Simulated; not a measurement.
**GaBNH+ (doublet): trial inputs and their diagnosis**

3 inputs are run for GaBNH+ (doublet) as typed; the log has to tell whether the result can be used and what must change.

Method: the settings change from run to run; program: unnamed code, Gaussian basis.

24 further runs of the same task are left out: 2 for a known fault of the program, 12 that didn't finish, 10 set aside as unsound or not needed. Runs told in other sessions of the task aren't counted.

**1. The system**

The geometry is a PBE0/def2-TZVP stationary point (not a proven minimum) of the parent state, kept for this charge and spin. No spin-orbit coupling is included. The filled d shell of Ga may be among the frozen orbitals whatever the setting's name suggests.

4 atoms, charge 1, spin multiplicity 2.

Atoms are counted from 1 here; the program's logs count them from 0.

Bond lengths: B1–Ga2 1.954 Å, B1–H4 1.184 Å, Ga2–N3 1.793 Å. Angles: Ga2–B1–H4 151.4°, B1–Ga2–N3 171.5°.

**2. Input 1**

File in.yaml:

```yaml
crystal:
  periodic: [false, false, false]
  atoms:
    - {symbol: B, position_ang: [0.000015, -0.190793, 1.147052]}
    - {symbol: Ga, position_ang: [0.000028, 0.004280, -0.797193]}
    - {symbol: N, position_ang: [0.000001, -0.082369, -2.588548]}
    - {symbol: H, position_ang: [-0.000044, 0.268883, 2.238689]}
basis:
  gaussian: {orbitals: cc-pVDZ}
total_charge: 1
magnetization: {spin_polarized: false, initial_magnetization: 1}
hamiltonian: {xc: hf}
scf: {max_iter: 3}
output: {orbitals: {seedname: orbitals}}
```

Started as:

```console
$ dft run in.yaml --threads 1 --pin off --events-out ev --progress --plain --max-ram 2393MiB
```

Output:

```text
Error: invalid value for `basis.gaussian`: such a run doesn't read scf.max_iter; remove what it names
```

Wall time 0.03 s (1 thread of Arm Neoverse V1, shared host).

Diagnosis: The run was refused. The input holds a key that the program doesn't read here. Cure: remove it or spell it as the reference does.

**3. Input 2**

File in.yaml:

```yaml
crystal:
  periodic: [false, false, false]
  atoms:
    - {symbol: B, position_ang: [0.000015, -0.190793, 1.147052]}
    - {symbol: Ga, position_ang: [0.000028, 0.004280, -0.797193]}
    - {symbol: N, position_ang: [0.000001, -0.082369, -2.588548]}
    - {symbol: H, position_ang: [-0.000044, 0.268883, 2.238689]}
basis:
  gaussian: {orbitals: cc-pVDZ, point_charges: [{charge: -1.00, position_ang: [2.871, -0.175, 0.998]}]}
total_charge: 1
magnetization: {spin_polarized: false, initial_magnetization: 1}
correlation: {method: sc_nevpt2, electrons: outside_noble_gas, active_space: {window: {electrons: 3, orbitals: 3}, places: [1, 2]}}
accuracy: high
```

Launched as before.

Output:

```text
Error: invalid value for `correlation.active_space`: name one of window, places and ras
```

Wall time 0.03 s (1 thread of Arm Neoverse V1, shared host).

What is wrong: The run was refused. The active space is defined twice. Cure: keep one definition.

**4. Input 3**

File in.yaml:

```yaml
crystal:
  periodic: [false, false, false]
  atoms:
    - {symbol: B, position_ang: [0.000015, -0.190793, 1.147052]}
    - {symbol: Ga, position_ang: [0.000028, 0.004280, -0.797193]}
    - {symbol: N, position_ang: [0.000001, -0.082369, -2.588548]}
    - {symbol: H, position_ang: [-0.000044, 0.268883, 2.238689]}
basis:
  gaussian: {orbitals: cc-pVDZ}
total_charge: 1
magnetization: {spin_polarized: false, initial_magnetization: 1}
correlation: {active_space: {window: {electrons: 3, orbitals: 3}, places: [1, 2]}}
scf: {lower_state_search: off}
```

The command is unchanged.

Output:

```text
Error: invalid value for `correlation.active_space`: name one of window, places and ras
```

It took 0.03 s on 1 thread of Arm Neoverse V1, shared host.

What is wrong: The run was refused. The active space is defined twice. Fix: keep one definition.

**5. Summary**

```tsv
input	level	ended	cause	time
1	HF (ROHF)/cc-pVDZ	refused	the input holds a key that the program doesn't read here	0.03 s
2	NEVPT2(3,3)/cc-pVDZ	refused	the active space is defined twice	0.03 s
3	CASSCF(3,3)/cc-pVDZ	refused	the active space is defined twice	0.03 s
```

3 refused.
